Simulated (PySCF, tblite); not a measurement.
# C₈H₁₁PSi: geometry, infrared bands and NMR shifts

Wanted: the infrared bands and NMR shifts of C₈H₁₁PSi (`Cc1ccc(/P=C\[SiH3])cc1`), by calculation.

Programs: tblite 0.8.0 and PySCF 2.14.0, with density-fitted response routines of our own. Each step states its level of theory. These are calculated values for one molecule in the gas phase, unless marked as measured. Atoms count from 0, in the outputs and in this text.

### 1 The molecule as given

21 atoms, charge 0, multiplicity 1; geometry from: force field or distance geometry start.

Bonds of the start (Å): C0–C1 1.49, C1–C2 1.40, C2–C3 1.39, C3–C4 1.41, C4–P5 1.82, P5–C6 1.71, C6–Si7 1.86, C4–C8 1.39, C8–C9 1.41, C9–C1 1.41, C0–H10 1.10, C0–H11 1.10, C0–H12 1.09, C2–H13 1.09, C3–H14 1.08, C6–H15 1.09, Si7–H16 1.49, Si7–H17 1.48, Si7–H18 1.49, C8–H19 1.08, C9–H20 1.08.

### 2 Geometry optimisation with GFN2-xTB

The job: settings as JSON, then the geometry in Å.

```
{"job": {"kind": "relax", "xc": "GFN2-xTB", "basis": "xTB"}, "charge": 0, "multiplicity": 1}
C     -3.502600     0.784200     0.509700
C     -2.171700     0.215600     0.166800
C     -1.258700     0.923200    -0.621300
C     -0.028800     0.385900    -0.972500
C      0.309400    -0.893300    -0.497800
P      1.919800    -1.621100    -0.936400
C      3.418400    -0.925500    -0.506900
Si     3.615100     0.634500     0.477500
C     -0.574900    -1.629200     0.274200
C     -1.823100    -1.075700     0.614900
H     -3.465400     1.877200     0.575700
H     -3.868000     0.415100     1.481000
H     -4.243100     0.512900    -0.249600
H     -1.524900     1.915600    -0.995900
H      0.644800     0.960400    -1.590400
H      4.332600    -1.445200    -0.807300
H      3.035900     0.509600     1.842100
H      5.048100     0.955300     0.631300
H      2.968400     1.790200    -0.202300
H     -0.325300    -2.622500     0.629900
H     -2.514700    -1.650400     1.218600
```

Started as:

```sh
> OMP_NUM_THREADS=1 python probes_run.py task.json out
```

The driver reads the jobs from task.json and runs them one after another.

Output:

```text
step      E/eV     max force
  0    -732.26959    2.380
  1    -732.42960    1.513
  2    -732.54104    0.745
  3    -732.59587    0.530
  4    -732.62161    0.504
  5    -732.64770    0.398
  6    -732.66106    0.350
  7    -732.67288    0.335
  8    -732.68450    0.242
  9    -732.69426    0.217
 10    -732.70149    0.230
 11    -732.70754    0.176
 12    -732.71249    0.144
 13    -732.71640    0.118
 14    -732.71963    0.167
 15    -732.72284    0.183
 16    -732.72615    0.155
 17    -732.72896    0.111
 18    -732.73099    0.097
 19    -732.73277    0.096
 20    -732.73492    0.124
 21    -732.73729    0.134
 22    -732.73920    0.091
 23    -732.74050    0.076
 24    -732.74171    0.077
 25    -732.74336    0.131
 26    -732.74559    0.157
 27    -732.74805    0.123
 28    -732.75030    0.126
 29    -732.75245    0.117
 30    -732.75480    0.157
 31    -732.75734    0.169
 32    -732.75987    0.116
 33    -732.76242    0.111
 34    -732.76503    0.129
 35    -732.76741    0.113
 36    -732.76910    0.085
 37    -732.77021    0.097
 38    -732.77122    0.099
 39    -732.77237    0.079
 40    -732.77342    0.069
 41    -732.77420    0.059
 42    -732.77487    0.064
 43    -732.77573    0.085
 44    -732.77696    0.128
 45    -732.77855    0.143
 46    -732.78022    0.121
 47    -732.78176    0.083
 48    -732.78308    0.077
 49    -732.78406    0.066
 50    -732.78474    0.073
 51    -732.78537    0.071
 52    -732.78622    0.068
 53    -732.78734    0.087
 54    -732.78850    0.093
 55    -732.78949    0.078
 56    -732.79039    0.073
 57    -732.79160    0.079
 58    -732.79351    0.131
 59    -732.79601    0.159
 60    -732.79838    0.148
 61    -732.80020    0.121
 62    -732.80158    0.089
 63    -732.80255    0.110
 64    -732.80354    0.102
 65    -732.80451    0.076
 66    -732.80568    0.045
 67    -732.80603    0.046
 68    -732.80663    0.042
 69    -732.80701    0.048
 70    -732.80771    0.075
 71    -732.80862    0.096
 72    -732.80960    0.085
 73    -732.81025    0.060
 74    -732.81074    0.065
 75    -732.81137    0.062
 76    -732.81231    0.085
 77    -732.81352    0.100
 78    -732.81462    0.072
 79    -732.81544    0.055
 80    -732.81623    0.059
 81    -732.81698    0.105
 82    -732.81798    0.073
 83    -732.81886    0.047
 84    -732.81935    0.045
 85    -732.81964    0.041
 86    -732.82010    0.052
 87    -732.82044    0.043
 88    -732.82071    0.042
 89    -732.82091    0.032
 90    -732.82109    0.032
 91    -732.82123    0.031
 92    -732.82134    0.027
 93    -732.82146    0.024
 94    -732.82158    0.026
 95    -732.82168    0.023
 96    -732.82174    0.014
 97    -732.82178    0.012
 98    -732.82181    0.012
 99    -732.82184    0.012
100    -732.82187    0.014
101    -732.82189    0.011
102    -732.82190    0.009
```

The steps of the relaxation: (not every step is listed)

```tsv
step	energy from step 0 (eV)	largest force (eV/Å)
0	0.0000	2.3802
1	-0.1600	1.5128
2	-0.2714	0.7450
3	-0.3263	0.5298
4	-0.3520	0.5038
5	-0.3781	0.3984
6	-0.3915	0.3501
7	-0.4033	0.3348
8	-0.4149	0.2416
16	-0.4566	0.1547
24	-0.4721	0.0767
32	-0.4903	0.1156
40	-0.5038	0.0695
48	-0.5135	0.0766
56	-0.5208	0.0730
64	-0.5340	0.1022
72	-0.5400	0.0855
80	-0.5466	0.0593
88	-0.5511	0.0421
96	-0.5521	0.0142
97	-0.5522	0.0124
98	-0.5522	0.0117
99	-0.5522	0.0124
100	-0.5523	0.0136
101	-0.5523	0.0114
102	-0.5523	0.0095
```

Distances of close pairs at the start and the end, largest changes first:

```tsv
bond	before (Å)	after (Å)	change (Å)
P5–C6	1.707	1.676	-0.031
C6–Si7	1.855	1.881	+0.026
C8–C9	1.407	1.382	-0.025
Si7–H16	1.488	1.464	-0.024
Si7–H18	1.489	1.467	-0.022
C1–C9	1.411	1.390	-0.021
C3–C4	1.406	1.391	-0.015
C0–H11	1.101	1.088	-0.014
```

The final coordinates are the input of the step that follows.

### 3 Vibrational analysis with GFN2-xTB

The job: settings as JSON, then the geometry in Å.

```
{"job": {"kind": "ir", "xc": "GFN2-xTB", "basis": "xTB"}, "charge": 0, "multiplicity": 1}
C     -3.210584     0.870495     0.649830
C     -1.942075     0.204426     0.212126
C     -1.068651     0.845555    -0.659183
C      0.100132     0.234704    -1.068532
C      0.426129    -1.036684    -0.608735
P      1.967623    -1.869581    -1.140463
C      3.149800    -0.832107    -0.562179
Si     3.043500     0.729734     0.480768
C     -0.460989    -1.696552     0.234273
C     -1.624366    -1.076246     0.648036
H     -3.082942     1.949306     0.702580
H     -3.525841     0.503610     1.623858
H     -4.007336     0.660524    -0.064649
H     -1.307831     1.837124    -1.017623
H      0.769675     0.743530    -1.748032
H      4.156239    -1.163359    -0.799793
H      1.892962     0.684938     1.384439
H      4.284367     0.802995     1.258207
H      2.952700     1.910962    -0.384503
H     -0.225409    -2.693801     0.580892
H     -2.296024    -1.592631     1.319670
```

Output:

```text
mode    cm-1     km/mol
  1     -25.4      0.49
  2      25.4      0.03
  3      62.7      0.13
  4     103.6      0.44
  5     128.5      0.06
  6     147.9      0.83
  7     216.8      0.31
  8     258.1      0.22
  9     323.8      0.79
 10     348.7      0.80
 11     364.8      0.33
 12     391.3      4.00
 13     476.6      3.31
 14     533.4     57.09
 15     541.4     73.35
 16     604.6      0.30
 17     622.6      1.27
 18     658.9      0.83
 19     695.1     15.50
 20     722.4     18.52
 21     784.9    194.51
 22     786.5     68.80
 23     797.4    147.38
 24     801.1    427.59
 25     827.1      7.73
 26     869.9      0.57
 27     912.2      0.20
 28     924.1      0.33
 29    1005.2      1.64
 30    1008.9      2.46
 31    1030.9     14.49
 32    1074.4     24.09
 33    1122.6     10.17
 34    1140.4      1.52
 35    1198.7      3.95
 36    1235.5     55.73
 37    1247.1     22.87
 38    1274.0      1.18
 39    1318.8      0.24
 40    1397.3      0.15
 41    1403.7      5.95
 42    1476.4      4.84
 43    1481.7      4.36
 44    1484.2      3.16
 45    1569.1      0.23
 46    1597.1     15.43
 47    2221.2    330.84
 48    2235.9    368.96
 49    2253.5    213.32
 50    2996.6     28.14
 51    3000.1     30.36
 52    3036.7     19.45
 53    3038.4     23.47
 54    3057.9     14.62
 55    3061.8     24.24
 56    3072.8     89.19
 57    3074.4     11.56
```

Which atoms move in the most intense modes:

```tsv
cm⁻¹	km/mol	atoms
541	73.3	H18 40 %, H17 36 %
785	194.5	H16 36 %, H18 33 %
797	147.4	H17 48 %, H16 19 %, H18 18 %
801	427.6	H17 34 %, H16 31 %, H18 26 %
2221	330.8	H18 90 %
2236	369.0	H17 90 %
2254	213.3	H16 95 %
3073	89.2	H20 59 %, H13 14 %, H19 12 %
```

### 4 NMR shieldings: PBE0/pcSseg-1

Settings changed since step 3:

```diff
@@ -1,2 +1,2 @@
-{"job": {"kind": "ir", "xc": "GFN2-xTB", "basis": "xTB"}, "charge": 0, "multiplicity": 1}
+{"job": {"kind": "nmr", "xc": "PBE0", "basis": "pcSseg-1"}, "charge": 0, "multiplicity": 1}
 C     -3.210584     0.870495     0.649830
```

Method: GIAO PBE0/pcSseg-1 NMR shielding, non-relativistic, gas phase.

Output:

```text
coarse grid: 18760 points
cycle   1  E = -941.4776778280  dE =  1.398e+00  |g| = 4.483e-01  |ddm| = 4.553e+00
cycle   2  E = -941.4366701537  dE =  4.101e-02  |g| = 5.827e-01  |ddm| = 1.129e+00
cycle   3  E = -941.5245920923  dE = -8.792e-02  |g| = 1.614e-01  |ddm| = 6.893e-01
cycle   4  E = -941.5323286363  dE = -7.737e-03  |g| = 3.715e-02  |ddm| = 2.092e-01
cycle   5  E = -941.5326461591  dE = -3.175e-04  |g| = 1.695e-02  |ddm| = 6.273e-02
cycle   6  E = -941.5327175104  dE = -7.135e-05  |g| = 4.549e-03  |ddm| = 2.251e-02
cycle   7  E = -941.5327226351  dE = -5.125e-06  |g| = 1.661e-03  |ddm| = 6.836e-03
final grid: 172608 points
cycle   8  E = -941.5927723242  dE = -3.855e-05  |g| = 9.752e-03  |ddm| = 5.290e-02
cycle   9  E = -941.5927433063  dE =  2.902e-05  |g| = 1.400e-02  |ddm| = 2.606e-02
cycle  10  E = -941.5927957027  dE = -5.240e-05  |g| = 3.191e-03  |ddm| = 1.677e-02
cycle  11  E = -941.5927987671  dE = -3.064e-06  |g| = 4.247e-04  |ddm| = 3.867e-03
cycle  12  E = -941.5927988102  dE = -4.306e-08  |g| = 1.342e-04  |ddm| = 6.014e-04
cycle  13  E = -941.5927988142  dE = -4.052e-09  |g| = 4.479e-05  |ddm| = 1.514e-04
cycle  14  E = -941.5927988146  dE = -4.097e-10  |g| = 2.127e-05  |ddm| = 7.284e-05
converged SCF energy = -941.5927988146

GIAO shielding tensors (ppm)
atom      isotropic    diamagn.    paramagn.     s11        s22        s33       span
  0 C      162.761     243.649     -80.888    141.766    157.309    189.208     47.442
  1 C       41.702     263.512    -221.810    -62.316      8.456    178.966    241.282
  2 C       52.290     254.503    -202.213    -52.648     45.139    164.379    217.027
  3 C       50.969     255.490    -204.521    -55.777     39.869    168.815    224.592
  4 C       34.470     267.446    -232.976    -46.639    -10.520    160.568    207.208
  5 P      -97.575     967.916   -1065.491   -603.040    -58.442    368.757    971.797
  6 C      -11.228     263.038    -274.265   -225.960     15.065    177.212    403.172
  7 Si     435.189     880.687    -445.499    410.255    433.553    461.758     51.504
  8 C       50.876     252.842    -201.966    -57.568     35.540    174.656    232.224
  9 C       52.850     252.853    -200.002    -51.617     45.846    164.322    215.939
 10 H       29.280      28.591       0.689     24.283     28.828     34.728     10.445
 11 H       29.332      28.271       1.062     24.425     28.708     34.864     10.440
 12 H       28.882      26.273       2.609     25.662     25.879     35.106      9.444
 13 H       24.171      34.363     -10.193     20.637     23.332     28.544      7.907
 14 H       24.141      35.197     -11.057     21.228     22.660     28.533      7.305
 15 H       22.025      27.985      -5.960     14.956     24.176     26.942     11.986
 16 H       28.303      31.267      -2.964     23.724     29.438     31.747      8.024
 17 H       27.713      29.263      -1.550     24.011     25.628     33.501      9.490
 18 H       27.373      30.411      -3.038     23.652     26.426     32.042      8.390
 19 H       24.100      32.459      -8.359     20.461     23.592     28.248      7.787
 20 H       24.145      32.877      -8.732     20.623     23.689     28.124      7.501
```

It took 74 s on 1 thread of Arm Neoverse V2, shared host; peak memory 1.1 GiB.

Shifts follow as δ = σ(reference) − σ, with reference shieldings (ppm) from runs at the same level and on the same kind of geometry: 1H TMS 31.72, 13C TMS 186.9, 29Si TMS 349.2, 31P H3PO4 318.4. The references are single molecules in the gas phase. Atoms listed in one row are averaged.

```tsv
atoms	environment	σ (ppm)	δ (ppm)	δ scaled to CDCl3
C6	carbon double-bonded to a heavier main-group atom	-11.2	198.2	191.5
C4	substituted aromatic carbon	34.5	152.5	146.9
C1	substituted aromatic carbon	41.7	145.2	139.8
C3, C8	aromatic CH	50.9	136.0	130.8
C2, C9	aromatic CH	52.6	134.4	129.2
C0	methyl carbon on an aromatic ring	162.8	24.2	21.7
H15	hydrogen on a carbon double-bonded to a heavier main-group atom	22.02	9.69	9.24
H14, H19	hydrogen on an aromatic CH	24.12	7.60	7.27
H13, H20	hydrogen on an aromatic CH	24.16	7.56	7.23
H16, H17, H18	hydrogen on a silicon bonded to C	27.80	3.92	–
H10, H11, H12	hydrogen on a methyl carbon on an aromatic ring	29.16	2.55	2.51
P5	phosphorus bonded to 2 C	-97.6	415.9	–
Si7	silicon bonded to C, 3 H	435.2	-86.0	–
```

The scaled column applies a straight-line fit of computed shieldings to shifts measured in CDCl3 (root-mean-square error 0.16 ppm for H, 1.9 ppm for C).

Charges from the same density, by scheme (e):

```tsv
atoms	Mulliken	IAO	Hirshfeld	ESP fit
C0	-0.13	-0.43	-0.11	-0.55
C1	-0.33	0.02	0.02	0.39
C2, C9	-0.01	-0.16	-0.05	-0.35
C3, C8	-0.01	-0.15	-0.05	-0.23
C4	-0.44	-0.21	-0.06	0.29
P5	0.47	0.42	0.12	-0.19
C6	-0.71	-0.69	-0.20	-0.23
Si7	0.54	0.59	0.29	0.26
```

Mayer bond orders: C0–C1 1.07, C1–C2 1.40, C2–C3 1.45, C3–C4 1.38, C4–P5 0.93, P5–C6 1.80, C6–Si7 0.86, C4–C8 1.39, C8–C9 1.46, C9–C1 1.40.

Ring of atoms C1, C2, C3, C4, C8, C9: NICS(0) -7.9, NICS(1) -10.7, NICS(1)zz -27.6 ppm.

Orbitals, density, ELF and potential are computed afterwards from the orbital file.

Frontier orbitals at PBE0/pcSseg-1, with the share of their density that lies nearest to each atom:

```tsv
orbital	energy (eV)	lies on
HOMO	-6.87	P5 21 %; C1, C4 about 16 % each; C6 13 %
LUMO	-1.94	P5 43 %; C6 29 %
```

ELF in a plane through or near 6 of the atoms.

Values, 10 rows by 14 columns:
```
0.00 0.00 0.00 0.00 0.00 0.00 0.00 0.00 0.00 0.00 0.00 0.00 0.00 0.00
0.00 0.00 0.00 0.00 0.00 0.00 0.01 0.14 0.00 0.00 0.00 0.00 0.00 0.00
0.00 0.00 0.00 0.02 0.34 0.12 0.60 1.00 0.06 0.05 0.01 0.00 0.00 0.00
0.00 0.00 0.05 0.18 0.67 0.31 0.19 0.29 0.66 0.92 0.32 0.00 0.00 0.00
0.00 0.00 0.83 0.69 0.73 0.08 0.62 0.42 0.53 0.67 0.05 0.07 0.01 0.00
0.00 0.00 0.03 0.58 0.73 0.14 0.18 0.08 0.64 0.55 0.14 0.57 0.04 0.00
0.00 0.00 0.05 0.28 0.35 0.33 0.03 0.39 0.40 0.13 0.99 0.33 0.01 0.00
0.00 0.00 0.01 0.70 1.00 0.82 0.00 0.02 0.04 0.02 0.98 0.29 0.00 0.00
0.00 0.00 0.00 0.06 0.61 0.09 0.00 0.00 0.00 0.00 0.00 0.00 0.00 0.00
0.00 0.00 0.00 0.00 0.00 0.00 0.00 0.00 0.00 0.00 0.00 0.00 0.00 0.00
```
The map spans 13.8 Å across and 10.7 Å up, centred on the molecule. Atoms in the plane (x, y in Å): C0 (3.3, -0.6), C8 (0.3, 1.7), C9 (1.6, 1.2), H10 (3.3, -1.7), H18 (-2.8, -2.2), H19 (0.1, 2.7).

On the surface of density 0.002 e/bohr³ the electrostatic potential runs from -0.69 V near P5 to 0.89 V near H20.

### 5 Summary of results

| quantity | value |
| --- | --- |
| strongest single infrared mode (GFN2-xTB) | 801 cm⁻¹, 428 km/mol |
| zero-point energy (GFN2-xTB) | 97.3 kcal/mol |
| 13C shifts against TMS (PBE0/pcSseg-1) | 198.2, 152.5, 145.2, 136.0, 134.4, 24.2 ppm |
| 1H shifts against TMS (PBE0/pcSseg-1) | 9.69, 7.60, 7.56, 3.92, 2.55 ppm |
| 31P shifts against H3PO4 (PBE0/pcSseg-1) | 415.9 ppm |
| 29Si shifts against TMS (PBE0/pcSseg-1) | -86.0 ppm |
| surface potential, least and greatest | -0.69 V and 0.89 V |

**Reading.** Over 102 steps the energy fell by 0.552 eV; of the bonded pairs, P5–C6 changed most, 1.707 to 1.676 Å. The lowest mode is imaginary (25i cm⁻¹), so the xTB geometry is not a minimum. Unscaled tight-binding wavenumbers are off by several per cent, some by more. Its intensities can rank the bands wrongly. At PBE0/pcSseg-1: The largest span, 972 ppm, is at P5, where the paramagnetic term is -1065 ppm. NICS(1)zz of -28 ppm above the planar ring from C1 marks a diatropic (aromatic) ring current. At PBE0/pcSseg-1, counted by nearest atom on the grid, the HOMO lies on P5 21 %; C1, C4 about 16 % each, the LUMO on P5 43 %; C6 29 %.
